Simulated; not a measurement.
# YMo: a trial structure relaxed

Where does YMo go from the start given, caesium chloride type (Pm-3m, No. 221)?

Program: an electronic-structure code. Level of theory: DFT PBE, scalar-relativistic, plane waves, PAW. These are calculated values, not measurements.

## 1. The starting structure

It takes space group Pm-3m (No. 221, cubic). Conventional cell: a = 3.491 Å, b = 3.491 Å, c = 3.491 Å, α = 90.00°, β = 90.00°, γ = 90.00°. Y (site symmetry m-3m) has 8 Mo at 3.02 Å as nearest neighbours. Mo (site symmetry m-3m) is surrounded by 8 Y at 3.02 Å.

Structure file:

```
Y Mo
1.0
     3.49121    0.00000    0.00000
     0.00000    3.49121    0.00000
     0.00000    0.00000    3.49121
Y Mo
1 1
Direct
  0.00000 0.00000 0.00000
  0.50000 0.50000 0.50000
```

## 2. Quick check of gap, pressure and forces

input.yaml

```yaml
crystal:
  lattice:
    - [3.4912117516, 0.0, 0.0]
    - [0.0, 3.4912117516, 0.0]
    - [0.0, 0.0, 3.4912117516]
  atoms:
    - { symbol: "Y", position: [0.0, 0.0, 0.0] }
    - { symbol: Mo, position: [0.5, 0.5, 0.5] }
basis:
  ecutwfc: 420
kpoints:
  mp_grid: { grid: [6, 6, 6] }
hamiltonian:
  xc: pbe
scf:
  occupations: { method: gaussian, width: 0.1 }
  lower_state_search: "off"
output:
  forces: true
  stress: true
  eigenvalues: true
```

The run is started by

```console
> dft run input.yaml --threads 1 --pin off --max-ram 2560MiB --backend cpu --events-out ev --progress --plain --runs-dir out
```

What it wrote, cut to the lines that bear on the results:

```text
[...]
SCF converged after 6 iterations
Free energy (F): -8803.327302 eV
[...]
E sigma→0 (E₀):  -8803.315473 eV
Entropy (-TS):   -0.023659 eV (-11.830 meV/atom)
Fermi energy:    14.473039 eV
[...]
--- Forces (eV/Å), atoms counted from 1 ---
  atom   1  Y     -0.00000000     0.00000000    -0.00000000
  atom   2  Mo     0.00000000     0.00000000    -0.00000000
[...]
--- Stress (GPa, compression-positive) ---
        1.266350       0.000000       0.000000
       -0.000000       1.266350       0.000000
        0.000000       0.000000       1.266350
  P = ⅓ Tr σ = 1.2663 GPa (12.663 kbar)
--- Band table (eV; the first three rows and the last of 20) ---
  k-point 0: bands = ["-45.6660", "-26.6508", "-19.7380", "-19.7380", "-19.7380", "-6.5630", "-6.5630", "-6.5630", "9.3601", "11.7508", "11.7508", "14.9616", "14.9616", "14.9616", "18.3489", "18.3489", "21.3533"]
[...]
```

Wall time 0.96 s (1 thread of Intel Xeon Platinum 8488C (Sapphire Rapids), shared host); peak memory 0.32 GiB.

From the probe: pressure 1.3 GPa, largest force 0.00 eV/Å, gap on this mesh none (metal). The gap decides the next run's mesh: 16×16×16 points.

## 3. The relaxation

input.yaml, as its differences from that of step 2:

```diff
@@ -11,3 +11,3 @@
 kpoints:
-  mp_grid: { grid: [6, 6, 6] }
+  mp_grid: { grid: [16, 16, 16] }
 hamiltonian:
@@ -16,3 +16,2 @@
   occupations: { method: gaussian, width: 0.1 }
-  lower_state_search: "off"
 output:
@@ -21 +20,10 @@
   eigenvalues: true
+  write_density: true
+  write_potential: true
+  elf: true
+  volumetric_format: npy
+relax:
+  adjacent_minimum: "off"
+  f_tol: 0.01
+  max_steps: 80
+  cell: { stress_tol: 0.05 }
```

The run is started by

```console
> dft run input.yaml --threads 1 --pin off --max-ram 2560MiB --backend cpu --events-out ev --progress --plain --runs-dir out
```

What it wrote:

```text
Warning: RAYON_NUM_THREADS=1 ignored (pool sized by the plan → 1); use --threads N
Engine: dft, x86_64-unknown-linux-gnu
Pseudopotentials: kind: paw
Pseudopotential: Y, paw, valence charge 11, recommended cutoff 420 eV (normal), Y.paw
Pseudopotential: Mo, paw, valence charge 14, recommended cutoff 420 eV (normal), Mo.paw
Functional definition: PBE
  parameter kappa = 0.804
  parameter beta = 0.06672455060314922
  exchange = pbe_x(kappa = kappa, mu = beta*pi^2/3)
  correlation = pbe_c(beta = beta)
Crystal: 2 atoms, lattice volume = 42.553 Å³
Basis set: ecut = 420 eV, 847 PW (Γ), exchange–correlation on 48×48×48 points (8 copies of the dense FFT grid, shifted against one another)
Bands: 17, of which v1, the nominal top of the filled ones, is band 13 counted from 1 (12 counted from 0)
Symmetry: 48 space group operations
Space group: Pm-3m (ITA 221), of the structure as read, at distance tolerance 3.5e-5 Å
k-points: 165 of 4096
Non-local potential: Y, projectors of the file, l = 0: 3, l = 1: 2, l = 2: 2, l = 3: 1
Non-local potential: Mo, projectors of the file, l = 0: 3, l = 1: 2, l = 2: 2, l = 3: 1
PAW form: soft (Blöchl's): semilocal exchange-correlation on the pseudo side does not see the compensation charge
PAW one-centre angular grid: Y, 590 points (default); XC on 64 Gauss nodes
PAW one-centre angular grid: Mo, 590 points (default); XC on 64 Gauss nodes
Initial density: superposition of atomic densities (neutral atoms: chi_scale 0, normalization atom), corrected by the library's trained network
Initial wavefunctions: pseudopotential atomic-orbital guess
Functional: x = pbe(κ = 0.804, μ = 0.2195149727645171), c = pbe(β = 0.06672455060314922)
SCF iter   1: F=—  HF=-8803.349514 eV  |F-HF|=—  |Δ(HF+E_count)|=         —  Δρ=3.26e-3  dr2=5.50e-3  ethr=1.77e-3  ⟨swp⟩=4.9  Hψ=11996  notcnv=0
preconditioner: auto → none  [metal: Δε(μ)=0.001 eV  Ē_g=11.714 eV  σ=0.100 eV  W_gap=0.00  n_scr=6 (ndim 8)  ℏωp=22.0 eV  f_vac=0.000  D(μ)=4.62/eV (n_scr^D=80)  sad-step TF]
SCF iter   2: F=—  HF=-8803.350137 eV  |F-HF|=—  |Δ(HF+E_count)|=   6.24e-4  Δρ=2.33e-3  dr2=3.76e-3  ethr=2.20e-5  ⟨swp⟩=1.9  Hψ=4729  notcnv=0
SCF iter   3: F=—  HF=-8803.349710 eV  |F-HF|=—  |Δ(HF+E_count)|=   4.27e-4  Δρ=6.31e-4  dr2=1.59e-4  ethr=1.51e-5  ⟨swp⟩=1.9  Hψ=3252  notcnv=0
SCF iter   4: F=—  HF=-8803.349669 eV  |F-HF|=—  |Δ(HF+E_count)|=   4.17e-5  Δρ=1.07e-4  dr2=3.86e-6  ethr=6.37e-7  ⟨swp⟩=2.0  Hψ=4514  notcnv=0
SCF iter   5: F=—  HF=-8803.349691 eV  |F-HF|=—  |Δ(HF+E_count)|=   2.21e-5  Δρ=2.32e-5  dr2=1.64e-7  ethr=1.54e-8  ⟨swp⟩=1.8  Hψ=3094  notcnv=0
SCF iter   6: F=-8803.349691 eV  HF=-8803.349691 eV  |F-HF|=1.24e-10  |Δ(HF+E_count)|=   3.34e-8  Δρ=3.20e-6  dr2=2.36e-9  ethr=4.00e-10  ⟨swp⟩=7.4  Hψ=14189  notcnv=0
the search or the solves at the SCF's close seem to have found levels that the self-consistency loop had missed (the run counts 2). By its estimate they hold under 1e-12 electrons; where the run keeps them, the occupations were computed again with them
SCF 1 converged in 6 iterations: F = -8803.349691 eV  dr2 = 2.36e-9
relax step   1: F+E_penalty+E_count = -8803.34969092 eV  Δ(F+E_penalty+E_count) = +0.000e0 eV  max|allowed force component| = 3.162e-29 eV/Å  Δτ_max = 0.0000 Å  P = +1.203 GPa  Ω = 42.553 Å³  (6 SCF iters, dr2 threshold 1.00e-7 eV, accepted)
Crystal: 2 atoms, lattice volume = 43.691 Å³
Initial density: handed on by an earlier stage of this run
Initial wavefunctions: those handed on with the density
iter 1 solved again at ethr=5.26e-5 eV; its pass at ethr=3.10e-3 eV (dr2=1.31e-2 eV) is discarded
SCF iter   1: F=—  HF=-8803.351409 eV  |F-HF|=—  |Δ(HF+E_count)|=         —  Δρ=3.68e-3  dr2=1.36e-2  ethr=5.26e-5  ⟨swp⟩=1.0  Hψ=16597  notcnv=0
preconditioner: auto → none  [metal: Δε(μ)=0.002 eV  Ē_g=11.652 eV  σ=0.100 eV  W_gap=0.01  n_scr=6 (ndim 8)  ℏωp=21.8 eV  f_vac=0.000  D(μ)=4.76/eV (n_scr^D=80)]
SCF iter   2: F=—  HF=-8803.349569 eV  |F-HF|=—  |Δ(HF+E_count)|=   1.84e-3  Δρ=1.29e-3  dr2=1.63e-3  ethr=5.26e-5  ⟨swp⟩=1.6  Hψ=2981  notcnv=0
SCF iter   3: F=—  HF=-8803.349320 eV  |F-HF|=—  |Δ(HF+E_count)|=   2.49e-4  Δρ=2.02e-4  dr2=1.66e-5  ethr=6.52e-6  ⟨swp⟩=1.8  Hψ=3148  notcnv=0
SCF iter   4: F=—  HF=-8803.349359 eV  |F-HF|=—  |Δ(HF+E_count)|=   3.82e-5  Δρ=4.57e-5  dr2=4.02e-7  ethr=6.62e-8  ⟨swp⟩=2.0  Hψ=3403  notcnv=0
iter 5 did not close the SCF: its close was put off for the readings that it lacked (scf_convergence_deferred on its scf_iter line)
SCF iter   5: F=-8803.349359 eV  HF=-8803.349359 eV  |F-HF|=2.15e-10  |Δ(HF+E_count)|=   4.65e-7  Δρ=4.98e-6  dr2=7.74e-9  ethr=1.61e-9  ⟨swp⟩=2.0  Hψ=3921  notcnv=0
SCF iter   6: F=-8803.349359 eV  HF=-8803.349359 eV  |F-HF|=1.09e-11  |Δ(HF+E_count)|=   3.44e-9  Δρ=4.96e-7  dr2=5.87e-11  ethr=3.10e-11  ⟨swp⟩=4.1  Hψ=13499  notcnv=0
the search or the solves at the SCF's close seem to have found levels that the self-consistency loop had missed (the run counts 1). By its estimate they hold under 1e-12 electrons; where the run keeps them, the occupations were computed again with them
SCF 2 converged in 6 iterations: F = -8803.349359 eV  dr2 = 5.87e-11
relax step   2: F+E_penalty+E_count = -8803.34935914 eV  Δ(F+E_penalty+E_count) = +3.318e-4 eV  max|allowed force component| = 6.870e-30 eV/Å  Δτ_max = 0.0000 Å  P = -1.216 GPa  Ω = 43.691 Å³  energy of the carried Pulay correction = -1.112e-4 eV  (6 SCF iters, dr2 threshold 2.00e-7 eV, rejected (line search))
Crystal: 2 atoms, lattice volume = 43.111 Å³
iter 1 solved again at ethr=1.36e-5 eV; its pass at ethr=3.10e-3 eV (dr2=3.41e-3 eV) is discarded
SCF iter   1: F=—  HF=-8803.352164 eV  |F-HF|=—  |Δ(HF+E_count)|=         —  Δρ=1.85e-3  dr2=3.39e-3  ethr=1.36e-5  ⟨swp⟩=2.0  Hψ=14839  notcnv=0
preconditioner: auto → none  [metal: Δε(μ)=0.007 eV  Ē_g=11.699 eV  σ=0.100 eV  W_gap=0.04  n_scr=6 (ndim 8)  ℏωp=21.9 eV  f_vac=0.000  D(μ)=4.67/eV (n_scr^D=80)]
SCF iter   2: F=—  HF=-8803.351709 eV  |F-HF|=—  |Δ(HF+E_count)|=   4.55e-4  Δρ=6.56e-4  dr2=4.11e-4  ethr=1.36e-5  ⟨swp⟩=1.6  Hψ=2967  notcnv=0
SCF iter   3: F=—  HF=-8803.351646 eV  |F-HF|=—  |Δ(HF+E_count)|=   6.38e-5  Δρ=9.95e-5  dr2=3.93e-6  ethr=1.65e-6  ⟨swp⟩=1.8  Hψ=3157  notcnv=0
SCF iter   4: F=—  HF=-8803.351676 eV  |F-HF|=—  |Δ(HF+E_count)|=   3.03e-5  Δρ=2.06e-5  dr2=8.06e-8  ethr=1.57e-8  ⟨swp⟩=2.0  Hψ=3443  notcnv=0
SCF iter   5: F=—  HF=-8803.351676 eV  |F-HF|=—  |Δ(HF+E_count)|=   4.30e-7  Δρ=2.15e-6  dr2=1.35e-9  ethr=3.22e-10  ⟨swp⟩=2.0  Hψ=3916  notcnv=0
SCF iter   6: F=-8803.351676 eV  HF=-8803.351676 eV  |F-HF|=5.46e-12  |Δ(HF+E_count)|=  5.22e-10  Δρ=2.27e-7  dr2=1.11e-11  ethr=1.00e-12  ⟨swp⟩=4.0  Hψ=14241  notcnv=0
the search or the solves at the SCF's close seem to have found levels that the self-consistency loop had missed (the run counts 1). By its estimate they hold under 1e-12 electrons; where the run keeps them, the occupations were computed again with them
SCF 3 converged in 6 iterations: F = -8803.351676 eV  dr2 = 1.11e-11
relax step   3: F+E_penalty+E_count = -8803.35167625 eV  Δ(F+E_penalty+E_count) = -1.985e-3 eV  max|allowed force component| = 7.330e-30 eV/Å  Δτ_max = 0.0000 Å  P = -0.021 GPa  Ω = 43.111 Å³  energy of the carried Pulay correction = -5.491e-5 eV  (6 SCF iters, accepted)
Initial wavefunctions: pseudopotential atomic-orbital guess (no wavefunctions were taken with the density)
iter 1 solved again at ethr=1.73e-8 eV; its pass at ethr=3.10e-3 eV (dr2=4.33e-6 eV) is discarded
SCF iter   1: F=—  HF=-8803.351697 eV  |F-HF|=—  |Δ(HF+E_count)|=         —  Δρ=6.37e-5  dr2=4.82e-8  ethr=1.73e-8  ⟨swp⟩=3.1  Hψ=20573  notcnv=0
preconditioner: auto → none  [metal: Δε(μ)=0.007 eV  Ē_g=11.691 eV  σ=0.100 eV  W_gap=0.04  n_scr=6 (ndim 8)  ℏωp=21.9 eV  f_vac=0.000  D(μ)=4.68/eV (n_scr^D=80)]
SCF iter   2: F=—  HF=-8803.351730 eV  |F-HF|=—  |Δ(HF+E_count)|=   3.26e-5  Δρ=3.18e-5  dr2=1.15e-8  ethr=1.93e-10  ⟨swp⟩=2.8  Hψ=5002  notcnv=0
SCF iter   3: F=—  HF=-8803.351731 eV  |F-HF|=—  |Δ(HF+E_count)|=   1.32e-6  Δρ=8.95e-7  dr2=2.21e-11  ethr=4.58e-11  ⟨swp⟩=1.7  Hψ=4112  notcnv=0
iter 4 did not close the SCF: its close was put off for the readings that it lacked (scf_convergence_deferred on its scf_iter line)
SCF iter   4: F=-8803.351731 eV  HF=-8803.351731 eV  |F-HF|=7.28e-12  |Δ(HF+E_count)|=  9.75e-10  Δρ=1.04e-7  dr2=9.10e-13  ethr=1.00e-12  ⟨swp⟩=1.0  Hψ=2805  notcnv=0
iter 5 did not close the SCF: its close was put off for the readings that it lacked (scf_convergence_deferred on its scf_iter line)
SCF iter   5: F=-8803.351731 eV  HF=-8803.351731 eV  |F-HF|=0.00e0  |Δ(HF+E_count)|=  7.28e-12  Δρ=2.41e-8  dr2=5.44e-14  ethr=1.00e-12  ⟨swp⟩=1.0  Hψ=2805  notcnv=0
iter 6 did not close the SCF: its close was put off for the readings that it lacked (scf_convergence_deferred on its scf_iter line)
SCF iter   6: F=-8803.351731 eV  HF=-8803.351731 eV  |F-HF|=0.00e0  |Δ(HF+E_count)|=    0.00e0  Δρ=1.66e-9  dr2=9.76e-16  ethr=1.00e-12  ⟨swp⟩=1.0  Hψ=2805  notcnv=0
iter 7 did not close the SCF: its close was put off for the readings that it lacked (scf_convergence_deferred on its scf_iter line)
SCF iter   7: F=-8803.351731 eV  HF=-8803.351731 eV  |F-HF|=0.00e0  |Δ(HF+E_count)|=    0.00e0  Δρ=3.09e-10  dr2=1.50e-17  ethr=1.00e-12  ⟨swp⟩=1.0  Hψ=2805  notcnv=0
SCF iter   8: F=-8803.351731 eV  HF=-8803.351731 eV  |F-HF|=0.00e0  |Δ(HF+E_count)|=    0.00e0  Δρ=4.21e-11  dr2=2.29e-19  ethr=1.00e-12  ⟨swp⟩=1.1  Hψ=6287  notcnv=0
SCF 4 converged in 8 iterations: F = -8803.351731 eV  dr2 = 2.29e-19
relax step   4: F+E_penalty+E_count = -8803.35173133 eV  Δ(F+E_penalty+E_count) = -5.508e-5 eV  max|allowed force component| = 2.531e-30 eV/Å  Δτ_max = 0.0000 Å  P = -0.021 GPa  Ω = 43.111 Å³  stress off target by 2.15e-2 GPa  SCF on the basis re-selected at this cell (its energy is not comparable with the rows above)  (8 SCF iters)
basis re-selected at this cell: Δ(F+E_penalty+E_count) = -5.508e-5 eV, ΔP = -0.001 GPa vs the last step (what re-selecting the basis moved, of the pressure what is left beyond the Pulay correction that the steps carried, after the strain that the cell walked since its last selection, with what the two solves' SCF thresholds leave and, on support functions, any second-order correction that the steps lacked; it is no measure of the basis error at this ecutwfc). This SCF's stress stands 2.15e-2 GPa from its target on what of the cell is left free (relax.cell.stress_tol is 5.00e-2 GPa) and its largest allowed force component is 2.53e-30 eV/Å (relax.f_tol is 1.00e-2 eV/Å): within both
SCF converged after 8 iterations
Free energy (F): -8803.351731 eV
Harris-Foulkes:  -8803.351731 eV  (|F-HF|=0.00e0)
Internal energy: -8803.328326 eV  (E = F + TS)
E sigma→0 (E₀):  -8803.340029 eV
Entropy (-TS):   -0.023405 eV (-11.702 meV/atom)
Fermi energy:    14.303771 eV
--- Per-component energies (eV) ---
  E_band       = -191.222390
  E_kinetic    = 748.861969
  E_local      = -1510.505547  (includes V_loc(G=0)·N_el)
  E_nonlocal   = 196.188113
  E_hartree    = 500.244241
  E_xc         = -356.556729
  E_vxc        = -427.736848  (∫ρ·V_xc dr)
  E_paw        = -6027.589265  (= ΣΔE_a)
  E_vpaw       = -198.518604  (= ΣTr[D̂ρ^β])
  E_aug_tail   = 0.000046  (compensation charges beyond the density's cutoff)
  E_ewald      = -2353.971154
  E_smearing   = -0.023405  (= −TS)
  E_closure    = 0.000000  (closes the sum)
  Σ components = -8803.351731   (vs F -8803.351731, Δ=0.00e0)
--- Forces (eV/Å), atoms counted from 1 ---
  atom   1  Y     -0.00000000     0.00000000     0.00000000
  atom   2  Mo     0.00000000     0.00000000    -0.00000000
  max |Σ_I F_I| component: 5.46e-30 eV/Å
--- Stress (GPa, compression-positive) ---
       -0.021453       0.000000       0.000000
        0.000000      -0.021453      -0.000000
        0.000000      -0.000000      -0.021453
  P = ⅓ Tr σ = -0.0215 GPa (-0.215 kbar)
--- Band table (eV; the first three rows and the last of 165) ---
  k-point 0: bands = ["-45.8825", "-26.9136", "-19.9531", "-19.9531", "-19.9531", "-6.8272", "-6.8272", "-6.8272", "9.1577", "11.5926", "11.5926", "14.7501", "14.7501", "14.7501", "18.0913", "18.0913", "21.0478"]
  k-point 1: bands = ["-45.8823", "-26.9127", "-19.9557", "-19.9527", "-19.9527", "-6.8455", "-6.8267", "-6.8267", "9.2308", "11.6269", "11.6485", "14.7376", "14.7376", "14.7701", "17.9905", "18.1208", "20.5883"]
  k-point 2: bands = ["-45.8818", "-26.9101", "-19.9631", "-19.9516", "-19.9516", "-6.8973", "-6.8254", "-6.8254", "9.4456", "11.7290", "11.8084", "14.7038", "14.7038", "14.8282", "17.7063", "18.1948", "19.8332"]
  k-point 164: bands = ["-45.8680", "-26.8206", "-20.0189", "-20.0189", "-20.0189", "-7.1825", "-7.1825", "-7.1825", "13.4705", "13.4705", "13.4705", "14.1605", "14.1605", "14.1605", "16.4489", "16.4489", "20.7036"]
--- Relaxed structure (3 steps of the walk, 2 accepted, 1 SCFs on fresh bases) ---
  F+E_penalty+E_count = -8803.35173133 eV   max|allowed force component| = 2.531e-30 eV/Å   (the final SCF, on the basis selected at the relaxed cell)
  cell:  # Å, volume = 43.1115 Å³
    - [3.5064226443463826, 6.419766481290786e-35, 6.419766481290786e-35]
    - [0.0, 3.5064226443463826, 0.0]
    - [6.419766481290786e-35, 0.0, 3.5064226443463826]
  atoms:
    - { symbol: Y, position: [-6.480595582572581e-47, -2.299566174461239e-47, 6.271544112167015e-48] }
    - { symbol: Mo, position: [0.5, 0.5, 0.5] }
```

It took 19 s on 1 thread of Intel Xeon Platinum 8488C (Sapphire Rapids), shared host; peak memory 0.45 GiB.

The steps of the relaxation:

```csv
step,E - E(step 1) (eV/cell),largest force component (eV/Å),pressure (GPa),volume (Å³)
1,0.0000,0.0000,1.20,42.55
2,0.0003,0.0000,-1.22,43.69
3,-0.0020,0.0000,-0.02,43.11
4,-0.0020,0.0000,-0.02,43.11
```

Step 1 is the start. Step 4 repeats the geometry before it on a plane-wave basis chosen anew for that cell, so its energy need not be comparable with the rows above. Step 2 was tried and not accepted.

|  | before | after | change |
| --- | --- | --- | --- |
| a (Å) | 3.491 | 3.506 | +0.4 % |
| b (Å) | 3.491 | 3.506 | +0.4 % |
| c (Å) | 3.491 | 3.506 | +0.4 % |
| volume (Å³/atom) | 21.28 | 21.56 | +1.3 % |
| shortest distance (Å) | 3.023 | 3.037 | +0.4 % |
| space group (0.01 Å) | Pm-3m | Pm-3m | same |

Forces and stress were held to the start's 48 operations: a distortion of lower symmetry was not tested.

Density in a lattice plane of the grid's cell (edges 3.51 and 3.51 Å, at 0.500 of the third edge), which holds Mo.

Ten even steps from ' ' (0.11 e/Å³) to '@' (6.54 e/Å³):
```
                                                
                                                
                                                
                                                
                  ..............                
                ..::----------::..              
              ..::==++******++==::..            
            ..::==**%%@@@@@@%%**==::..          
            ..--++##@@@@@@@@@@##++--..          
            ..--++%%@@@@@@@@@@%%++--..          
            ..--++##@@@@@@@@@@##++--..          
            ..::==**%%@@@@@@%%**==::..          
              ..::==++******++==::..            
                ..::----------::..              
                  ..............                
                                                
                                                
                                                
                                                
                                                
```
Columns run along the first of these edges and rows up along the second, over one cell in 24 and 20 even steps from the bottom left corner. Atoms in the plane (fractional): Mo at (0.50, 0.50).

ELF in the same plane.

Values, 12 rows by 12 columns:
```
0.22 0.26 0.35 0.41 0.40 0.35 0.32 0.35 0.40 0.41 0.35 0.26
0.33 0.35 0.37 0.32 0.25 0.19 0.17 0.19 0.25 0.32 0.37 0.35
0.45 0.41 0.32 0.26 0.28 0.37 0.40 0.37 0.28 0.26 0.32 0.41
0.50 0.40 0.25 0.28 0.55 0.69 0.71 0.69 0.55 0.28 0.25 0.40
0.49 0.35 0.19 0.37 0.69 0.68 0.55 0.68 0.69 0.37 0.19 0.35
0.48 0.32 0.17 0.40 0.71 0.55 0.26 0.55 0.71 0.40 0.17 0.32
0.49 0.35 0.19 0.37 0.69 0.68 0.55 0.68 0.69 0.37 0.19 0.35
0.50 0.40 0.25 0.28 0.55 0.69 0.71 0.69 0.55 0.28 0.25 0.40
0.45 0.41 0.32 0.26 0.28 0.37 0.40 0.37 0.28 0.26 0.32 0.41
0.33 0.35 0.37 0.32 0.25 0.19 0.17 0.19 0.25 0.32 0.37 0.35
0.22 0.26 0.35 0.41 0.40 0.35 0.32 0.35 0.40 0.41 0.35 0.26
0.17 0.22 0.33 0.45 0.50 0.49 0.48 0.49 0.50 0.45 0.33 0.22
```
Columns run along the first of these edges and rows up along the second, over one cell in 12 and 12 even steps from the bottom left corner. Atoms in the plane (fractional): Mo at (0.50, 0.50).

Both are smooth fields of the valence electrons: close to the nuclei they are not physical.

Maxima of ELF outside the ion cores: 0.50 between the atoms, 1.8 Å from Mo.

## 4. Changed: occupations.method tetrahedron, width left out

input.yaml

```yaml
crystal:
  lattice:
    - [3.5064226443, 0.0, 0.0]
    - [0.0, 3.5064226443, 0.0]
    - [0.0, 0.0, 3.5064226443]
  atoms:
    - { symbol: "Y", position: [0.0, 0.0, 0.0] }
    - { symbol: Mo, position: [0.5, 0.5, 0.5] }
basis:
  ecutwfc: 420
kpoints:
  mp_grid: { grid: [16, 16, 16] }
hamiltonian:
  xc: pbe
scf:
  occupations: { method: tetrahedron }
output:
  forces: true
  eigenvalues: true
  stress: true
```

The run is started by

```console
> dft run input.yaml --threads 1 --pin off --max-ram 2560MiB --backend cpu --events-out ev --progress --plain --runs-dir out
```

What it wrote, cut to the lines that bear on the results:

```text
Warning: output.forces, output.stress, relax.cell or npt_langevin: where a Kohn–Sham band that disperses or a degenerate level is filled in part under the method tetrahedron, the forces or the stress that this run publishes need not agree with its energy (scf.occupations.method in the [...]
Warning: RAYON_NUM_THREADS=1 ignored (pool sized by the plan → 1); use --threads N
[...]
[... 3 set-up lines as earlier in the session ...]
[...]
Fermi energy:    14.310732 eV
[...]
--- Forces (eV/Å), atoms counted from 1 ---
  atom   1  Y     -0.00000000     0.00000000     0.00000000
  atom   2  Mo     0.00000000     0.00000000    -0.00000000
[...]
--- Stress (GPa, compression-positive) ---
       -0.139582      -0.000000       0.000000
        0.000000      -0.139582       0.000000
        0.000000       0.000000      -0.139582
  P = ⅓ Tr σ = -0.1396 GPa (-1.396 kbar)
--- Band table (eV; the first three rows and the last of 165) ---
  k-point 0: bands = ["-45.8740", "-26.9136", "-19.9450", "-19.9450", "-19.9450", "-6.8272", "-6.8272", "-6.8272", "9.1580", "11.5946", "11.5946", "14.7550", "14.7550", "14.7550", "18.0934", "18.0934", "21.0491"]
[...]
```

Run time: 4.1 s. Hardware: 1 thread of Intel Xeon Platinum 8488C (Sapphire Rapids), shared host; peak memory 0.42 GiB.

```csv
run,ending,energy change,pressure (GPa),gap (eV),force (eV/Å),cycles,time
step 3,converged,0,0.0,0.00,0.00,-,19 s
variant,converged,-0.3 meV/atom (σ→0),-0.1,0.00,0.00,6,4.1 s
```

Changing the smearing leaves the energy as it was (-0.3 meV/atom).

(Part 1 of 4 ends here.)
